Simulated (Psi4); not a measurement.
# BNH2Cl2 (BCl2(NH2)): HSE06/6-311+G(d,p)

What is the vertical ionisation energy of BNH2Cl2 (BCl2(NH2)) at HSE06/6-311+G**? 

Program for the calculation: Psi4 1.11.

1 further run of the same task is left out (set aside as unsound or not needed).

## Step 1: The molecule

BNH2Cl2: 6 atoms, total charge 0, spin state singlet. As SMILES, `NB(Cl)Cl`. The coordinates come from a GFN2-xTB relaxation.

Bond lengths: B1–Cl2 1.734 Å, B1–Cl3 1.733 Å, B1–N4 1.386 Å, N4–H5 1.006 Å, N4–H6 1.006 Å. Angles: Cl2–B1–Cl3 120.4°, Cl2–B1–N4 119.7°, Cl3–B1–N4 119.8°, B1–N4–H5 123.3°, B1–N4–H6 123.0°, H5–N4–H6 113.7°.

## Step 2: Energy and forces at HSE06/6-311+G(d,p)

bcl2h2n.xyz reads:

```xyz
6
BCl2H2N
B      0.292890     0.511460     0.004020
Cl     1.965580     0.537960     0.461330
Cl    -0.517930     1.975810    -0.445570
N     -0.398200    -0.689810    -0.003320
H     -1.366870    -0.767900    -0.264590
H      0.024530    -1.567520     0.248130
```

run_ase.py reads:

```python
import numpy as np
from ase.calculators.psi4 import Psi4
from ase.io import read

mol = read('bcl2h2n.xyz')
calc = Psi4(atoms=mol, method='hse06', basis='6-311+G**', memory='1600MB', num_threads=1, charge=0, multiplicity=1, label='bcl2h2n', reference='rks')
calc.psi4.set_options({'puream': True, 'e_convergence': 1e-09, 'd_convergence': 1e-08, 'scf_type': 'pk', 'dft_radial_points': 99, 'dft_spherical_points': 590})
mol.calc = calc

forces = mol.get_forces()
print(f'energy: {mol.get_potential_energy():.6f} eV')
print('forces / eV A^-1')
print(np.round(forces, 5))
```

On the command line:

```sh
$ python run_ase.py
```

bcl2h2n.dat:

```text
gradient() will perform analytic gradient computation.

   => Loading Basis Set <=

    Name: 6-311+G**
    Role: ORBITAL
    Keyword: BASIS

         ---------------------------------------------------------
                                   SCF
                              RKS Reference
                        1 Threads,   1525 MiB Core
         ---------------------------------------------------------

  ==> Geometry <==

    Molecular point group: c1
    Full point group: C1

    Geometry (in Angstrom), charge = 0, multiplicity = 1:

       Center              X                  Y                   Z               Mass
    ------------   -----------------  -----------------  -----------------  -----------------
         B           -0.190974812760    -0.329262932531    -0.001469439349    11.009305360000
         CL           1.481715187240    -0.302762932531     0.455840560651    34.968852682000
         CL          -1.001794812760     1.135087067469    -0.451059439349    34.968852682000
         N           -0.882064812760    -1.530532932531    -0.008809439349    14.003074004430
         H           -1.850734812760    -1.608622932531    -0.270079439349     1.007825032230
         H           -0.459334812760    -2.408242932531     0.242640560651     1.007825032230

  Running in c1 symmetry.

  Rotational constants: A =      0.23331  B =      0.10549  C =      0.07265 [cm^-1]
  Rotational constants: A =   6994.47681  B =   3162.59180  C =   2177.86078 [MHz]
  Nuclear repulsion =  184.008206029430141

  Charge       = 0
  Multiplicity = 1
  Electrons    = 48
  Nalpha       = 24
  Nbeta        = 24

  ==> Algorithm <==

  SCF Algorithm Type is PK.
  DIIS enabled.
  MOM disabled.
  Fractional occupation disabled.
  Guess Type is SAD.
  Energy threshold   = 1.00e-09
  Density threshold  = 1.00e-08
  Integral threshold = 1.00e-12

  ==> Primary Basis <==

  Basis Set: 6-311+G**
    Blend: 6-311+G**
    Number of shells: 56
    Number of basis functions: 116
    Number of Cartesian functions: 120
    Spherical Harmonics?: true
    Max angular momentum: 2

  ==> DFT Potential <==

   => LibXC <=

    Version 7.1.2

   => Composite Functional: HSE06 <=

    HSE06 Hyb-GGA Exchange-Correlation Functional

    Deriv               =              1
    GGA                 =           TRUE
    Meta                =          FALSE

    Exchange Hybrid     =           TRUE
    MP2 Hybrid          =          FALSE

   => Exchange Functionals <=

    1.0000   short-range part of the PBE (default w=0 gives PBEh) [omega = 0.1100]
    -0.2500   short-range part of the PBE (default w=0 gives PBEh) [omega = 0.1100]

   => Exact (HF) Exchange <=

    -0.2500            HF,LR [omega = 0.1100]
    0.2500               HF

   => Correlation Functionals <=

    1.0000   Perdew, Burke & Ernzerhof

   => LibXC Density Thresholds  <==

    XC_HYB_GGA_XC_HSE06:  1.00E-15

   => Molecular Quadrature <=

    Radial Scheme          =       TREUTLER
    Pruning Scheme         =           NONE
    Nuclear Scheme         =       TREUTLER

    Blocking Scheme        =         OCTREE
    BS radius alpha        =              1
    Pruning alpha          =              1
    Radial Points          =             99
    Spherical Points       =            590
    Total Points           =         336659
    Total Blocks           =           2492
    Max Points             =            256
    Max Functions          =            108
    Weights Tolerance      =       1.00E-15

  ==> Integral Setup <==

  Using in-core PK algorithm.
   Calculation information:
      Number of atoms:                   6
      Number of AO shells:              56
      Number of primitives:            102
      Number of atomic orbitals:       120
      Number of basis functions:       116

      Integral cutoff                 1.00e-12
      Number of threads:                 1

  Performing in-core PK
  Using 69084873 doubles for integral storage.
  We computed 1081831 shell quartets total.
  Whereas there are 1274406 unique shell quartets.

  Computing range-separated integrals for PK
  We computed 1081831 wK shell quartets total.
  Whereas there are 1274406 wK unique shell quartets.

  ==> DiskJK: Disk-Based J/K Matrices <==

    J tasked:                  Yes
    K tasked:                  Yes
    wK tasked:                 Yes
    Omega:               1.100E-01
    Memory [MiB]:             1029
    Schwarz Cutoff:          1E-12

  Cached 12.5% of DFT collocation blocks in 0.107 [GiB].

  Minimum eigenvalue in the overlap matrix is 1.5461481484E-03.
  Reciprocal condition number of the overlap matrix is 1.8844246565E-04.
    Using symmetric orthogonalization.

  ==> Pre-Iterations <==

  SCF Guess: Superposition of Atomic Densities via on-the-fly atomic UHF (no occupation information).

   -------------------------
    Irrep   Nso     Nmo
   -------------------------
     A        116     116
   -------------------------
    Total     116     116
   -------------------------

  ==> Iterations <==

                        Total Energy        Delta E     RMS |[F,P]|

   @RKS iter SAD: -1000.75133249103146   -1.00075e+03   0.00000e+00
   @RKS iter   1: -1000.69166214556265    5.96703e-02   7.78218e-03 ADIIS/DIIS
   @RKS iter   2: -1000.19400565176397    4.97656e-01   1.08618e-02 ADIIS/DIIS
   @RKS iter   3: -1001.02304477343000   -8.29039e-01   1.27869e-03 ADIIS/DIIS
   @RKS iter   4: -1001.03207883611594   -9.03406e-03   5.11278e-04 ADIIS/DIIS
   @RKS iter   5: -1001.03370020972397   -1.62137e-03   1.11433e-04 ADIIS/DIIS
   @RKS iter   6: -1001.03378323610104   -8.30264e-05   2.84806e-05 DIIS
   @RKS iter   7: -1001.03378839931986   -5.16322e-06   2.70481e-06 DIIS
   @RKS iter   8: -1001.03378844627423   -4.69544e-08   3.80020e-07 DIIS
   @RKS iter   9: -1001.03378844723409   -9.59858e-10   3.37808e-08 DIIS
   @RKS iter  10: -1001.03378844723989   -5.79803e-12   1.21998e-08 DIIS
   @RKS iter  11: -1001.03378844724170   -1.81899e-12   4.83658e-09 DIIS
  Energy and wave function converged.

  ==> Post-Iterations <==

   Electrons on quadrature grid:
      Ntotal   =   47.9999997109 ; deviation = -2.891e-07

    Orbital Energies [Eh]
    ---------------------

    Doubly Occupied:

       1A   -101.715324     2A   -101.715169     3A    -14.386329
       4A     -9.521665     5A     -9.521488     6A     -7.254204
       7A     -7.254033     8A     -7.248673     9A     -7.248499
      10A     -7.247531    11A     -7.247360    12A     -6.856592
      13A     -0.919655    14A     -0.856822    15A     -0.836034
      16A     -0.552097    17A     -0.539284    18A     -0.463495
      19A     -0.410610    20A     -0.390548    21A     -0.338834
      22A     -0.327383    23A     -0.312486    24A     -0.300374

    Virtual:

      25A     -0.017389    26A     -0.008820    27A      0.019085
      28A      0.021936    29A      0.037481    30A      0.053852
      31A      0.066719    32A      0.083480    33A      0.094526
      34A      0.100246    35A      0.102750    36A      0.123428
      37A      0.127560    38A      0.137490    39A      0.152951
      40A      0.153691    41A      0.169994    42A      0.172622
      43A      0.173011    44A      0.196333    45A      0.258047
      46A      0.282941    47A      0.380405    48A      0.402749
      49A      0.415215    50A      0.455129    51A      0.463767
      52A      0.467995    53A      0.476228    54A      0.494544
      55A      0.530461    56A      0.540995    57A      0.576417
      58A      0.587209    59A      0.616404    60A      0.708754
      61A      0.717975    62A      0.800477    63A      0.819430
      64A      0.854765    65A      0.857185    66A      0.857618
      67A      0.879181    68A      0.896734    69A      0.903225
      70A      0.942351    71A      0.991939    72A      1.030011
      73A      1.105528    74A      1.118698    75A      1.123252
      76A      1.280205    77A      1.306961    78A      1.404941
      79A      1.543607    80A      1.557166    81A      1.591897
      82A      1.619924    83A      1.739182    84A      1.854953
      85A      2.063543    86A      2.072986    87A      2.264868
      88A      2.287697    89A      2.309039    90A      2.325780
      91A      2.338224    92A      2.385545    93A      2.406696
      94A      2.432308    95A      2.516619    96A      2.537875
      97A      2.636686    98A      2.781778    99A      2.836242
     100A      3.009110   101A      3.194334   102A      3.841289
     103A      4.624570   104A      4.757054   105A      9.753322
     106A      9.898187   107A     14.477380   108A     25.889298
     109A     25.965574   110A     25.982378   111A     26.041589
     112A     26.304885   113A     26.449686   114A     35.655418
     115A    215.922803   116A    216.083583

    Final Occupation by Irrep:
              A
    DOCC [    24 ]
    NA   [    24 ]
    NB   [    24 ]

  @RKS Final Energy: -1001.03378844724170

   => Energetics <=

    Nuclear Repulsion Energy =            184.0082060294301414
    One-Electron Energy =               -1745.9751269776847948
    Two-Electron Energy =                 613.0281041582318267
    DFT Exchange-Correlation Energy =     -52.0949716572188635
    Empirical Dispersion Energy =           0.0000000000000000
    VV10 Nonlocal Energy =                  0.0000000000000000
    Total Energy =                      -1001.0337884472417045

Computation Completed

Properties will be evaluated at   0.000000,   0.000000,   0.000000 [a0]

Properties computed using the SCF density matrix

 Multipole Moments:

 ------------------------------------------------------------------------------------
     Multipole            Electronic (a.u.)      Nuclear  (a.u.)        Total (a.u.)
 ------------------------------------------------------------------------------------

 L = 1.  Multiply by 2.5417464519 to convert [e a0] to [Debye]
 Dipole X            :          1.8689192           -2.4202686           -0.5513494
 Dipole Y            :          3.2544429           -4.2091774           -0.9547345
 Dipole Z            :          0.0199754           -0.0286730           -0.0086976
 Magnitude           :                                                    1.1025334

 ------------------------------------------------------------------------------------

	total time  =         22 seconds =       0.37 minutes

         ------------------------------------------------------------
                                   SCF GRAD
         ------------------------------------------------------------

  ==> Geometry <==

    Molecular point group: c1
    Full point group: C1

    Geometry (in Angstrom), charge = 0, multiplicity = 1:

       Center              X                  Y                   Z               Mass
    ------------   -----------------  -----------------  -----------------  -----------------
         B           -0.190974812760    -0.329262932531    -0.001469439349    11.009305360000
         CL           1.481715187240    -0.302762932531     0.455840560651    34.968852682000
         CL          -1.001794812760     1.135087067469    -0.451059439349    34.968852682000
         N           -0.882064812760    -1.530532932531    -0.008809439349    14.003074004430
         H           -1.850734812760    -1.608622932531    -0.270079439349     1.007825032230
         H           -0.459334812760    -2.408242932531     0.242640560651     1.007825032230

  Nuclear repulsion =  184.008206029430141

  ==> Basis Set <==

  Basis Set: 6-311+G**
    Blend: 6-311+G**
    Number of shells: 56
    Number of basis functions: 116
    Number of Cartesian functions: 120
    Spherical Harmonics?: true
    Max angular momentum: 2

  ==> DirectJKGrad: Integral-Direct SCF Gradients <==

    Gradient:                    1
    J tasked:                  Yes
    K tasked:                  Yes
    wK tasked:                 Yes
    Omega:               1.100E-01
    Integrals threads:           1
    Schwarz Cutoff:          1E-12

  ==> DFT Potential <==

   => LibXC <=

    Version 7.1.2

   => Composite Functional: HSE06 <=

    HSE06 Hyb-GGA Exchange-Correlation Functional

    Deriv               =              1
    GGA                 =           TRUE
    Meta                =          FALSE

    Exchange Hybrid     =           TRUE
    MP2 Hybrid          =          FALSE

   => Exchange Functionals <=

    1.0000   short-range part of the PBE (default w=0 gives PBEh) [omega = 0.1100]
    -0.2500   short-range part of the PBE (default w=0 gives PBEh) [omega = 0.1100]

   => Exact (HF) Exchange <=

    -0.2500            HF,LR [omega = 0.1100]
    0.2500               HF

   => Correlation Functionals <=

    1.0000   Perdew, Burke & Ernzerhof

   => LibXC Density Thresholds  <==

    XC_HYB_GGA_XC_HSE06:  1.00E-15

   => Molecular Quadrature <=

    Radial Scheme          =       TREUTLER
    Pruning Scheme         =           NONE
    Nuclear Scheme         =       TREUTLER

    Blocking Scheme        =         OCTREE
    BS radius alpha        =              1
    Pruning alpha          =              1
    Radial Points          =             99
    Spherical Points       =            590
    Total Points           =         336659
    Total Blocks           =           2492
    Max Points             =            256
    Max Functions          =            108
    Weights Tolerance      =       1.00E-15

  -Total Gradient:
     Atom            X                  Y                   Z
    ------   -----------------  -----------------  -----------------
       1        0.006993385853     0.012815277349     0.000093538619
       2       -0.015992486294    -0.001138860026    -0.004327985693
       3        0.007258549431    -0.014753842006     0.004259885325
       4        0.003332236305     0.005750687636     0.000103232335
       5        0.000439387070    -0.002209423586     0.000349966295
       6       -0.002038683691    -0.000476810619    -0.000478931032

	total time  =          8 seconds =       0.13 minutes
```

On the terminal:

```text
energy: -27239.516841 eV
forces / eV A^-1
[[-0.35961 -0.65899 -0.00481]
 [ 0.82237  0.05856  0.22255]
 [-0.37325  0.75867 -0.21905]
 [-0.17135 -0.29571 -0.00531]
 [-0.02259  0.11361 -0.018  ]
 [ 0.10483  0.02452  0.02463]]
```

Wall time 32 s (1 thread of Intel Xeon 6975P-C (Granite Rapids), shared host); peak memory 0.87 GiB.

[end of part 1 of 2]
